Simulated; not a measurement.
# Si: one candidate of a structure search

Where does this trial cell of Si go when cell and atoms are let free?

Method: DFT PBE, scalar-relativistic, plane waves, PAW.

## (1) The system as given

The structure is orthorhombic, space group Cmme (No. 67). The conventional cell has a = 4.080 Å, b = 7.166 Å, c = 3.863 Å, α = 90.00°, β = 90.00°, γ = 90.00°. Si (site symmetry mm2) has 4 Si at 2.26 to 2.33 Å as nearest neighbours. Si (site symmetry 2/m) is surrounded by 4 Si at 2.04 to 2.26 Å.

As a file:

```cif
data_structure
_symmetry_space_group_name_H-M 'P 1'
_symmetry_Int_Tables_number 1
_cell_length_a 4.1229
_cell_length_b 4.1229
_cell_length_c 3.8632
_cell_angle_alpha 90.000
_cell_angle_beta 90.000
_cell_angle_gamma 120.687
_cell_volume 56.47
loop_
_atom_site_label
_atom_site_type_symbol
_atom_site_fract_x
_atom_site_fract_y
_atom_site_fract_z
_atom_site_occupancy
Si1 Si 0.75000 0.25000 0.35541 1
Si2 Si 0.25000 0.75000 0.64459 1
Si3 Si 0.00000 0.00000 0.00000 1
Si4 Si 0.50000 0.50000 0.00000 1
```

Recipe of the guess: 4-connected net of one element (Cmme, No. 67). The dimensions are guesses.

## (2) A first look at the guess

input.yaml

```yaml
crystal:
  lattice:
    - [2.04000529, -3.58281015, 0.0]
    - [2.04000529, 3.58281015, 0.0]
    - [0.0, 0.0, 3.86321695]
  atoms:
    - { symbol: Si, position: [0.75, 0.25, 0.35540738] }
    - { symbol: Si, position: [0.25, 0.75, 0.64459262] }
    - { symbol: Si, position: [0.0, 0.0, 0.0] }
    - { symbol: Si, position: [0.5, 0.5, 0.0] }
basis:
  ecutwfc: 420
kpoints:
  mp_grid: { grid: [6, 6, 4] }
hamiltonian:
  xc: pbe
scf:
  occupations: { method: gaussian, width: 0.1 }
  lower_state_search: "off"
output:
  forces: true
  stress: true
  eigenvalues: true
```

The run is started by

```
$ dft run input.yaml --threads 1 --pin off --max-ram 2560MiB --backend cpu --events-out ev --progress --plain --runs-dir out
```

The program printed, shortened:

```text
[...]
SCF converged after 7 iterations
Free energy (F): -2538.917434 eV
[...]
E sigma→0 (E₀):  -2538.909632 eV
Entropy (-TS):   -0.015604 eV (-3.901 meV/atom)
Fermi energy:    10.599889 eV
[...]
--- Forces (eV/Å), atoms counted from 1 ---
  atom   1  Si     0.00000000     0.00000000     1.59772644
  atom   2  Si     0.00000000    -0.00000000    -1.59772644
  atom   3  Si    -0.00000000     0.00000000     0.00000000
  atom   4  Si     0.00000000     0.00000000     0.00000000
[...]
--- Stress (GPa, compression-positive) ---
       68.412898       0.000000      -0.000000
        0.000000      25.803791       0.000000
       -0.000000       0.000000      18.129320
  P = ⅓ Tr σ = 37.4487 GPa (374.487 kbar)
--- Band table (eV; the first three rows and the last of 39) ---
  k-point 0: bands = ["-4.1565", "4.2923", "4.5133", "5.4310", "5.9485", "6.9091", "7.1790", "8.6202", "9.5796", "15.0847", "15.0910", "15.5629"]
[...]
```

It took 1.7 s on 1 thread of Intel Xeon Platinum 8259CL at 2.50GHz (Skylake/Cascade Lake), shared host; peak memory 0.35 GiB.

Read-out: pressure 37.4 GPa, largest force 1.60 eV/Å, gap on this mesh none (metal). A guess like this is first relaxed loosely on the coarse mesh.

## (3) A loose first relaxation

input.yaml, as its differences from that of step 2:

```diff
@@ -23 +23,6 @@
   eigenvalues: true
+relax:
+  adjacent_minimum: "off"
+  f_tol: 0.04
+  max_steps: 70
+  cell: { stress_tol: 0.4 }
```

The run is started by

```
$ dft run input.yaml --threads 1 --pin off --max-ram 2560MiB --backend cpu --events-out ev --progress --plain --runs-dir out
```

The program printed:

```text
Warning: RAYON_NUM_THREADS=1 ignored (pool sized by the plan → 1); use --threads N
Engine: dft, x86_64-unknown-linux-gnu
Pseudopotentials: kind: paw
Pseudopotential: Si, paw, valence charge 4, recommended cutoff 420 eV (normal), Si.paw
Functional definition: PBE
  parameter kappa = 0.804
  parameter beta = 0.06672455060314922
  exchange = pbe_x(kappa = kappa, mu = beta*pi^2/3)
  correlation = pbe_c(beta = beta)
Crystal: 4 atoms, lattice volume = 56.472 Å³
Basis set: ecut = 420 eV, 1125 PW (Γ), exchange–correlation on 60×60×54 points (8 copies of the dense FFT grid, shifted against one another)
Bands: 12, of which v1, the nominal top of the filled ones, is band 8 counted from 1 (7 counted from 0)
Symmetry: 8 space group operations
Space group: Cmme (ITA 67), of the structure as read, at distance tolerance 3.8e-5 Å
k-points: 39 of 144
Non-local potential: Si, projectors of the file, l = 0: 2, l = 1: 2, l = 2: 2
PAW form: soft (Blöchl's): semilocal exchange-correlation on the pseudo side does not see the compensation charge
PAW one-centre angular grid: Si, 110 points (default); XC on 64 Gauss nodes
Initial density: superposition of atomic densities (neutral atoms: chi_scale 0, normalization atom), corrected by the library's trained network
Initial wavefunctions: pseudopotential atomic-orbital guess
Functional: x = pbe(κ = 0.804, μ = 0.2195149727645171), c = pbe(β = 0.06672455060314922)
SCF iter   1: F=—  HF=-2538.918963 eV  |F-HF|=—  |Δ(HF+E_count)|=         —  Δρ=4.25e-3  dr2=9.60e-3  ethr=1.77e-3  ⟨swp⟩=5.9  Hψ=3322  notcnv=0
preconditioner: auto → none  [metal: Δε(μ)=0.009 eV  Ē_g=8.530 eV  σ=0.100 eV  W_gap=0.05  n_scr=8 (ndim 8)  ℏωp=19.8 eV  f_vac=0.000  D(μ)=3.04/eV (n_scr^D=26)  sad-step TF]
SCF iter   2: F=—  HF=-2538.918088 eV  |F-HF|=—  |Δ(HF+E_count)|=   8.75e-4  Δρ=2.54e-3  dr2=3.53e-3  ethr=6.00e-5  ⟨swp⟩=1.1  Hψ=790  notcnv=0
SCF iter   3: F=—  HF=-2538.917543 eV  |F-HF|=—  |Δ(HF+E_count)|=   5.45e-4  Δρ=4.95e-4  dr2=3.80e-4  ethr=2.21e-5  ⟨swp⟩=2.6  Hψ=790  notcnv=0
SCF iter   4: F=—  HF=-2538.917436 eV  |F-HF|=—  |Δ(HF+E_count)|=   1.07e-4  Δρ=1.42e-4  dr2=9.02e-6  ethr=2.38e-6  ⟨swp⟩=2.6  Hψ=714  notcnv=0
SCF iter   5: F=—  HF=-2538.917434 eV  |F-HF|=—  |Δ(HF+E_count)|=   1.83e-6  Δρ=4.80e-5  dr2=1.94e-6  ethr=5.64e-8  ⟨swp⟩=2.3  Hψ=756  notcnv=0
SCF iter   6: F=—  HF=-2538.917434 eV  |F-HF|=—  |Δ(HF+E_count)|=   3.82e-7  Δρ=1.84e-5  dr2=3.58e-7  ethr=1.21e-8  ⟨swp⟩=1.7  Hψ=627  notcnv=0
SCF iter   7: F=-2538.917434 eV  HF=-2538.917434 eV  |F-HF|=3.39e-9  |Δ(HF+E_count)|=   9.63e-8  Δρ=1.84e-6  dr2=4.66e-9  ethr=6.25e-10  ⟨swp⟩=4.7  Hψ=1779  notcnv=0
SCF 1 converged in 7 iterations: F = -2538.917434 eV  dr2 = 4.66e-9
relax step   1: F+E_penalty+E_count = -2538.91743371 eV  Δ(F+E_penalty+E_count) = +0.000e0 eV  max|allowed force component| = 1.598e0 eV/Å  Δτ_max = 0.0000 Å  P = +37.449 GPa  Ω = 56.472 Å³  (7 SCF iters, dr2 threshold 1.00e-7 eV, accepted)
Crystal: 4 atoms, lattice volume = 60.759 Å³
Basis set: ecut = 420 eV, 1179 PW (Γ), exchange–correlation on 60×60×54 points (8 copies of the dense FFT grid, shifted against one another)
Initial density: handed on by an earlier stage of this run
Initial wavefunctions: those handed on with the density
iter 1 solved again at ethr=3.42e-4 eV; its pass at ethr=3.10e-3 eV (dr2=5.46e-2 eV) is discarded
SCF iter   1: F=—  HF=-2540.187481 eV  |F-HF|=—  |Δ(HF+E_count)|=         —  Δρ=7.56e-3  dr2=5.44e-2  ethr=3.42e-4  ⟨swp⟩=1.0  Hψ=3749  notcnv=0
preconditioner: auto → none  [metal: Δε(μ)=0.051 eV  Ē_g=8.150 eV  σ=0.100 eV  W_gap=0.28  n_scr=8 (ndim 8)  ℏωp=19.1 eV  f_vac=0.000  D(μ)=1.92/eV (n_scr^D=20)]
SCF iter   2: F=—  HF=-2540.169324 eV  |F-HF|=—  |Δ(HF+E_count)|=   1.82e-2  Δρ=2.90e-3  dr2=7.50e-3  ethr=3.40e-4  ⟨swp⟩=2.2  Hψ=830  notcnv=0
SCF iter   3: F=—  HF=-2540.166901 eV  |F-HF|=—  |Δ(HF+E_count)|=   2.42e-3  Δρ=1.15e-3  dr2=9.07e-4  ethr=4.68e-5  ⟨swp⟩=2.1  Hψ=758  notcnv=0
SCF iter   4: F=—  HF=-2540.166513 eV  |F-HF|=—  |Δ(HF+E_count)|=   3.88e-4  Δρ=2.42e-4  dr2=2.35e-5  ethr=5.67e-6  ⟨swp⟩=2.5  Hψ=801  notcnv=0
SCF iter   5: F=—  HF=-2540.166524 eV  |F-HF|=—  |Δ(HF+E_count)|=   1.07e-5  Δρ=3.58e-5  dr2=1.14e-6  ethr=1.47e-7  ⟨swp⟩=2.3  Hψ=797  notcnv=0
SCF iter   6: F=-2540.166523 eV  HF=-2540.166523 eV  |F-HF|=7.91e-9  |Δ(HF+E_count)|=   2.97e-7  Δρ=6.87e-6  dr2=1.43e-8  ethr=2.50e-9  ⟨swp⟩=5.5  Hψ=2441  notcnv=0
SCF 2 converged in 6 iterations: F = -2540.166523 eV  dr2 = 1.43e-8
relax step   2: F+E_penalty+E_count = -2540.16652342 eV  Δ(F+E_penalty+E_count) = -1.249e0 eV  max|allowed force component| = 1.310e0 eV/Å  Δτ_max = 0.0444 Å  P = +20.153 GPa  Ω = 60.759 Å³  energy of the carried Pulay correction = -8.160e-4 eV  (6 SCF iters, dr2 threshold 4.00e-7 eV, accepted)
Crystal: 4 atoms, lattice volume = 63.827 Å³
Basis set: ecut = 420 eV, 1259 PW (Γ), exchange–correlation on 60×60×54 points (8 copies of the dense FFT grid, shifted against one another)
iter 1 solved again at ethr=2.85e-4 eV; its pass at ethr=3.10e-3 eV (dr2=4.56e-2 eV) is discarded
SCF iter   1: F=—  HF=-2540.920434 eV  |F-HF|=—  |Δ(HF+E_count)|=         —  Δρ=6.89e-3  dr2=4.55e-2  ethr=2.85e-4  ⟨swp⟩=1.0  Hψ=3771  notcnv=0
preconditioner: auto → none  [metal: Δε(μ)=0.016 eV  Ē_g=7.886 eV  σ=0.100 eV  W_gap=0.09  n_scr=8 (ndim 8)  ℏωp=18.6 eV  f_vac=0.000  D(μ)=2.17/eV (n_scr^D=20)]
SCF iter   2: F=—  HF=-2540.906758 eV  |F-HF|=—  |Δ(HF+E_count)|=   1.37e-2  Δρ=2.78e-3  dr2=7.19e-3  ethr=2.85e-4  ⟨swp⟩=2.2  Hψ=740  notcnv=0
SCF iter   3: F=—  HF=-2540.904805 eV  |F-HF|=—  |Δ(HF+E_count)|=   1.95e-3  Δρ=1.13e-3  dr2=9.12e-4  ethr=4.50e-5  ⟨swp⟩=2.2  Hψ=748  notcnv=0
SCF iter   4: F=—  HF=-2540.904525 eV  |F-HF|=—  |Δ(HF+E_count)|=   2.80e-4  Δρ=3.03e-4  dr2=4.36e-5  ethr=5.70e-6  ⟨swp⟩=2.2  Hψ=790  notcnv=0
SCF iter   5: F=—  HF=-2540.904526 eV  |F-HF|=—  |Δ(HF+E_count)|=   7.28e-7  Δρ=4.60e-5  dr2=1.26e-6  ethr=2.73e-7  ⟨swp⟩=2.1  Hψ=778  notcnv=0
SCF iter   6: F=-2540.904526 eV  HF=-2540.904526 eV  |F-HF|=7.62e-9  |Δ(HF+E_count)|=   1.63e-7  Δρ=6.79e-6  dr2=1.41e-8  ethr=2.50e-9  ⟨swp⟩=5.7  Hψ=2521  notcnv=0
SCF 3 converged in 6 iterations: F = -2540.904526 eV  dr2 = 1.41e-8
relax step   3: F+E_penalty+E_count = -2540.90452601 eV  Δ(F+E_penalty+E_count) = -7.380e-1 eV  max|allowed force component| = 9.108e-1 eV/Å  Δτ_max = 0.0744 Å  P = +9.498 GPa  Ω = 63.827 Å³  energy of the carried Pulay correction = -1.365e-3 eV  (6 SCF iters, dr2 threshold 4.00e-7 eV, accepted)
[... from here on, the SCF cycles and remarks between the steps are left out ...]
relax step   4: F+E_penalty+E_count = -2541.37014545 eV  Δ(F+E_penalty+E_count) = -4.656e-1 eV  max|allowed force component| = 6.472e-1 eV/Å  Δτ_max = 0.1026 Å  P = +3.736 GPa  Ω = 65.358 Å³  energy of the carried Pulay correction = -1.628e-3 eV  (6 SCF iters, dr2 threshold 4.00e-7 eV, accepted)
relax step   5: F+E_penalty+E_count = -2541.65380805 eV  Δ(F+E_penalty+E_count) = -2.837e-1 eV  max|allowed force component| = 2.504e-1 eV/Å  Δτ_max = 0.1363 Å  P = +1.215 GPa  Ω = 65.221 Å³  energy of the carried Pulay correction = -1.605e-3 eV  (6 SCF iters, dr2 threshold 4.00e-7 eV, accepted)
relax step   6: F+E_penalty+E_count = -2541.72330739 eV  Δ(F+E_penalty+E_count) = -6.950e-2 eV  max|allowed force component| = 2.238e-1 eV/Å  Δτ_max = 0.0640 Å  P = +0.428 GPa  Ω = 64.876 Å³  energy of the carried Pulay correction = -1.546e-3 eV  (5 SCF iters, dr2 threshold 4.00e-7 eV, accepted)
relax step   7: F+E_penalty+E_count = -2541.71153087 eV  Δ(F+E_penalty+E_count) = +1.178e-2 eV  max|allowed force component| = 9.132e-2 eV/Å  Δτ_max = 0.1721 Å  P = +4.305 GPa  Ω = 62.385 Å³  energy of the carried Pulay correction = -1.110e-3 eV  (6 SCF iters, dr2 threshold 4.00e-7 eV, rejected (line search))
relax step   8: F+E_penalty+E_count = -2541.74135016 eV  Δ(F+E_penalty+E_count) = -1.804e-2 eV  max|allowed force component| = 4.716e-2 eV/Å  Δτ_max = 0.0881 Å  P = +0.205 GPa  Ω = 64.798 Å³  energy of the carried Pulay correction = -1.532e-3 eV  (7 SCF iters, accepted)
relax step   9: F+E_penalty+E_count = -2541.74260820 eV  Δ(F+E_penalty+E_count) = -1.258e-3 eV  max|allowed force component| = 3.679e-3 eV/Å  Δτ_max = 0.0366 Å  P = -0.144 GPa  Ω = 64.959 Å³  energy of the carried Pulay correction = -1.560e-3 eV  (5 SCF iters, dr2 threshold 4.00e-7 eV, accepted)
relax step  10: F+E_penalty+E_count = -2541.75411625 eV  Δ(F+E_penalty+E_count) = -1.151e-2 eV  max|allowed force component| = 4.681e-3 eV/Å  Δτ_max = 0.0153 Å  P = -0.187 GPa  Ω = 64.820 Å³  energy of the carried Pulay correction = -1.536e-3 eV  (4 SCF iters, dr2 threshold 4.00e-7 eV, accepted)
relax step  11: F+E_penalty+E_count = -2541.67933614 eV  Δ(F+E_penalty+E_count) = +7.478e-2 eV  max|allowed force component| = 3.580e-1 eV/Å  Δτ_max = 0.0785 Å  P = +1.798 GPa  Ω = 63.641 Å³  energy of the carried Pulay correction = -1.332e-3 eV  (5 SCF iters, dr2 threshold 4.00e-7 eV, rejected (line search))
relax step  12: F+E_penalty+E_count = -2541.75281523 eV  Δ(F+E_penalty+E_count) = +1.301e-3 eV  max|allowed force component| = 5.850e-4 eV/Å  Δτ_max = 0.0029 Å  P = +0.195 GPa  Ω = 64.347 Å³  energy of the carried Pulay correction = -1.455e-3 eV  (7 SCF iters, rejected (line search))
relax step  13: F+E_penalty+E_count = -2541.76001742 eV  Δ(F+E_penalty+E_count) = -5.901e-3 eV  max|allowed force component| = 4.576e-3 eV/Å  Δτ_max = 0.0052 Å  P = -0.141 GPa  Ω = 64.641 Å³  energy of the carried Pulay correction = -1.506e-3 eV  (5 SCF iters, accepted)
relax step  14: F+E_penalty+E_count = -2541.78689791 eV  Δ(F+E_penalty+E_count) = -2.688e-2 eV  max|allowed force component| = 4.577e-3 eV/Å  Δτ_max = 0.0000 Å  P = +0.133 GPa  Ω = 64.641 Å³  stress off target by 4.80e-1 GPa  SCF on the basis re-selected at this cell (its energy is not comparable with the rows above)  (5 SCF iters)
relax step  15: F+E_penalty+E_count = -2541.78708904 eV  Δ(F+E_penalty+E_count) = -1.911e-4 eV  max|allowed force component| = 1.709e-3 eV/Å  Δτ_max = 0.0013 Å  P = +0.002 GPa  Ω = 64.703 Å³  energy of the carried Pulay correction = -5.784e-6 eV  (3 SCF iters, dr2 threshold 4.00e-7 eV, accepted)
iter 1 solved again at ethr=3.91e-9 eV; its pass at ethr=3.10e-3 eV (dr2=6.26e-7 eV) is discarded
SCF iter   1: F=—  HF=-2541.787072 eV  |F-HF|=—  |Δ(HF+E_count)|=         —  Δρ=1.02e-5  dr2=3.82e-8  ethr=3.91e-9  ⟨swp⟩=3.8  Hψ=4652  notcnv=0
preconditioner: auto → none  [insulator: Δε(μ)=0.197 eV  Ē_g=7.678 eV  σ=0.100 eV  W_gap=0.84  n_scr=8 (ndim 8)  ℏωp=18.5 eV  f_vac=0.000  D(μ)=0.59/eV (n_scr^D=0)  ε∞_Penn≈6.8]
SCF iter   2: F=—  HF=-2541.787095 eV  |F-HF|=—  |Δ(HF+E_count)|=   2.37e-5  Δρ=5.47e-6  dr2=1.11e-8  ethr=2.39e-10  ⟨swp⟩=2.0  Hψ=779  notcnv=0
SCF iter   3: F=-2541.787095 eV  HF=-2541.787095 eV  |F-HF|=1.70e-10  |Δ(HF+E_count)|=   3.31e-9  Δρ=8.45e-7  dr2=4.70e-10  ethr=1.60e-11  ⟨swp⟩=3.0  Hψ=1984  notcnv=0
SCF 16 converged in 3 iterations: F = -2541.787095 eV  dr2 = 4.70e-10
relax step  16: F+E_penalty+E_count = -2541.78709530 eV  Δ(F+E_penalty+E_count) = -6.268e-6 eV  max|allowed force component| = 1.700e-3 eV/Å  Δτ_max = 0.0000 Å  P = +0.002 GPa  Ω = 64.703 Å³  stress off target by 5.02e-2 GPa  SCF on the basis re-selected at this cell (its energy is not comparable with the rows above)  (3 SCF iters)
basis re-selected at this cell: Δ(F+E_penalty+E_count) = -6.268e-6 eV, ΔP = -0.000 GPa vs the last step (what re-selecting the basis moved, of the pressure what is left beyond the Pulay correction that the steps carried, after the strain that the cell walked since its last selection, with what the two solves' SCF thresholds leave and, on support functions, any second-order correction that the steps lacked; it is no measure of the basis error at this ecutwfc). This SCF's stress stands 5.02e-2 GPa from its target on what of the cell is left free (relax.cell.stress_tol is 4.00e-1 GPa) and its largest allowed force component is 1.70e-3 eV/Å (relax.f_tol is 4.00e-2 eV/Å): within both
SCF converged after 3 iterations
Free energy (F): -2541.787095 eV
Harris-Foulkes:  -2541.787095 eV  (|F-HF|=1.70e-10)
Internal energy: -2541.784148 eV  (E = F + TS)
E sigma→0 (E₀):  -2541.785622 eV
Entropy (-TS):   -0.002947 eV (-0.737 meV/atom)
Fermi energy:    8.751064 eV
--- Per-component energies (eV) ---
  E_band       = 56.929206
  E_kinetic    = 161.266191
  E_local      = -23.936322  (includes V_loc(G=0)·N_el)
  E_nonlocal   = 102.535083
  E_hartree    = 7.070854
  E_xc         = -221.952331
  E_vxc        = -188.600946  (∫ρ·V_xc dr)
  E_paw        = -2049.575128  (= ΣΔE_a)
  E_vpaw       = -8.476528  (= ΣTr[D̂ρ^β])
  E_aug_tail   = 0.000028  (compensation charges beyond the density's cutoff)
  E_ewald      = -517.192524
  E_smearing   = -0.002947  (= −TS)
  E_closure    = -0.000000  (closes the sum)
  Σ components = -2541.787095   (vs F -2541.787095, Δ=0.00e0)
--- Forces (eV/Å), atoms counted from 1 ---
  atom   1  Si     0.00000000    -0.00000000     0.00169961
  atom   2  Si    -0.00000000     0.00000000    -0.00169961
  atom   3  Si     0.00000000    -0.00000000     0.00000000
  atom   4  Si     0.00000000     0.00000000     0.00000000
  max |Σ_I F_I| component: 4.34e-19 eV/Å
--- Stress (GPa, compression-positive) ---
        0.013579       0.000000      -0.000000
        0.000000      -0.050248       0.000000
       -0.000000       0.000000       0.041919
  P = ⅓ Tr σ = 0.0018 GPa (0.018 kbar)
--- Band table (eV; the first three rows and the last of 39) ---
  k-point 0: bands = ["-4.4171", "2.7054", "2.7054", "4.5537", "4.5537", "5.0875", "5.1122", "6.8001", "10.4937", "12.4920", "12.4920", "16.2466"]
  k-point 1: bands = ["-3.6615", "2.0982", "3.4413", "3.4413", "5.1003", "5.1003", "5.8322", "7.3085", "9.1611", "9.1611", "11.5790", "12.5346"]
  k-point 2: bands = ["-1.4296", "-1.4296", "5.3577", "5.3577", "5.9221", "5.9221", "5.9366", "5.9366", "7.9911", "7.9911", "9.3974", "9.3974"]
  k-point 38: bands = ["0.1998", "0.1998", "2.2668", "2.2668", "3.1972", "3.1972", "4.9365", "4.9365", "11.3344", "11.3344", "14.7368", "14.7368"]
--- Relaxed structure (14 steps of the walk, 11 accepted, 2 SCFs on fresh bases) ---
  F+E_penalty+E_count = -2541.78709530 eV   max|allowed force component| = 1.700e-3 eV/Å   (the final SCF, on the basis selected at the relaxed cell)
  cell:  # Å, volume = 64.7034 Å³
    - [2.5259729154315633, -3.7437244992955954, 1.382912405922254e-17]
    - [2.5259729154315633, 3.7437244992955954, -1.38291240592225e-17]
    - [3.665275804741238e-32, -1.4911453365521257e-17, 3.421087858352295]
  atoms:
    - { symbol: Si, position: [0.7499999999999999, 0.25, 0.4998008131767485] }
    - { symbol: Si, position: [0.25, 0.7499999999999999, 0.500199186823251] }
    - { symbol: Si, position: [4.889289207294878e-35, 2.1175609102354628e-35, 1.1225899932806043e-19] }
    - { symbol: Si, position: [0.49999999999999994, 0.49999999999999994, 1.122589993280603e-19] }
```

Run time: 28 s. Hardware: 1 thread of Intel Xeon Platinum 8259CL at 2.50GHz (Skylake/Cascade Lake), shared host; peak memory 0.36 GiB.

The steps of the relaxation:

```
step  E - E(step 1) (eV/cell)  largest force component (eV/Å)  pressure (GPa)  volume (Å³)
   1                   0.0000                          1.5977           37.45        56.47
   2                  -1.2491                          1.3096           20.15        60.76
   3                  -1.9871                          0.9108            9.50        63.83
   4                  -2.4527                          0.6472            3.74        65.36
   5                  -2.7364                          0.2504            1.21        65.22
   6                  -2.8059                          0.2238            0.43        64.88
   7                  -2.7941                          0.0913            4.30        62.39
   8                  -2.8239                          0.0472            0.20        64.80
   9                  -2.8252                          0.0037           -0.14        64.96
  10                  -2.8367                          0.0047           -0.19        64.82
  11                  -2.7619                          0.3580            1.80        63.64
  12                  -2.8354                          0.0006            0.20        64.35
  13                  -2.8426                          0.0046           -0.14        64.64
  14                  -2.8695                          0.0046            0.13        64.64
  15                  -2.8697                          0.0017            0.00        64.70
  16                  -2.8697                          0.0017            0.00        64.70
```

Step 1 is the start. Steps 14, 16 each repeat the geometry before them on a plane-wave basis chosen anew, so the energy can jump there without any move. Steps 7, 11, 12 were tried and not accepted.

Lengths and angles in the start's conventional setting:

|  | before | after | change |
| --- | --- | --- | --- |
| a (Å) | 4.080 | 5.052 | +23.8 % |
| b (Å) | 7.166 | 7.487 | +4.5 % |
| c (Å) | 3.863 | 3.421 | -11.4 % |
| volume (Å³/atom) | 14.12 | 16.18 | +14.6 % |
| shortest distance (Å) | 2.040 | 2.526 | +23.8 % |
| space group (0.01 Å) | Cmme | Cmmm | changed |

Forces and stress were held to the start's 8 operations: a distortion of lower symmetry was not tested.

(Part 1 of 3 ends here.)
